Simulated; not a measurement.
# O: the crystal squeezed far

How does O (sc type) answer strong compression? Methods of the runs shown: PAW. Its runs: cell relaxed at zero pressure (PAW); volume scaled by 1 (PAW); volume scaled by 0.9 (PAW); volume scaled by 0.8 (PAW); volume scaled by 0.7 (PAW); volume scaled by 0.6 (PAW); volume scaled by 0.5 (PAW); volume scaled by 0.4 (PAW and PAW (source dft)).

Computed with an electronic-structure code (DFT LDA, with the methods named in each step, unless a step's input says otherwise).

### Step 1. The structure to begin with

Symmetry: Pm-3m, No. 221, cubic system. Conventional cell: a = 2.282 Å, b = 2.282 Å, c = 2.282 Å, α = 90.00°, β = 90.00°, γ = 90.00°. O (site symmetry m-3m) has 6 O at 2.28 Å in its first shell of neighbours.

Coordinates:

```xyz
1
Lattice="2.2818 0.0000 0.0000 0.0000 2.2818 0.0000 0.0000 0.0000 2.2818" Properties=species:S:1:pos:R:3 pbc="T T T"
O     0.0000    0.0000    0.0000
```

Whether this phase is the stable one at these pressures isn't tested.

### Step 2. Cell relaxed at zero pressure, PAW

input.yaml reads:

```yaml
crystal:
  lattice:
    - [2.2817714765, 0.0, 0.0]
    - [0.0, 2.2817714765, 0.0]
    - [0.0, 0.0, 2.2817714765]
  atoms:
    - { symbol: O, position: [0.0, 0.0, 0.0] }
kpoints:
  mp_grid: { grid: [18, 18, 18] }
scf:
  occupations: { method: fermi_dirac, width: 0.05 }
hamiltonian:
  xc: lda
  pseudopotentials: { kind: paw }
output:
  forces: true
  stress: true
relax:
  f_tol: 0.005
  max_steps: 40
  cell: {}
```

Launch:

```
dft run input.yaml --threads 1 --pin off --max-ram 2048MiB --backend cpu --events-out ev --progress --plain --runs-dir out
```

The runs that follow: Volume scaled by 1, PAW; Volume scaled by 0.9, PAW; Volume scaled by 0.8, PAW; Volume scaled by 0.7, PAW; Volume scaled by 0.6, PAW; Volume scaled by 0.5, PAW; Volume scaled by 0.4, PAW; Volume scaled by 0.4, PAW (source dft).

What does the calculation give? Wanted: PAW pressure at 0.4 of the volume; fitted bulk modulus at zero pressure.

As calculated:

| quantity | value |
| --- | --- |
| PAW pressure at 0.4 of the volume | 1281.1 GPa |
| fitted bulk modulus at zero pressure (PAW) | 243 GPa |
| its pressure derivative | 3.87 |

In words: By PAW the pressure climbs to 1281 GPa at 0.4 of the first volume. A third-order Birch-Murnaghan curve fits the range only roughly (B₀ = 243 GPa, B′ = 3.87, misfit at most 12.55 GPa). A fit over so wide a range leans to the high pressures, so B₀ can be off by several per cent. No all-electron run checks these rows here, and frozen cores can fail under such compression. The ions are at rest, and the electrons smeared by 0.05 eV. Solid oxygen carries moments on its molecules; these runs leave spin out.

At pressures up to 1287 GPa the PAW spheres may overlap and frozen cores may not hold, so those PAW values are rough without an all-electron check.

Cost: 9 timed runs behind this took 0.93 to 9 s of wall time each (median 1.1 s), on one thread of Arm Neoverse V2. The hosts were shared, and the program was a development build.
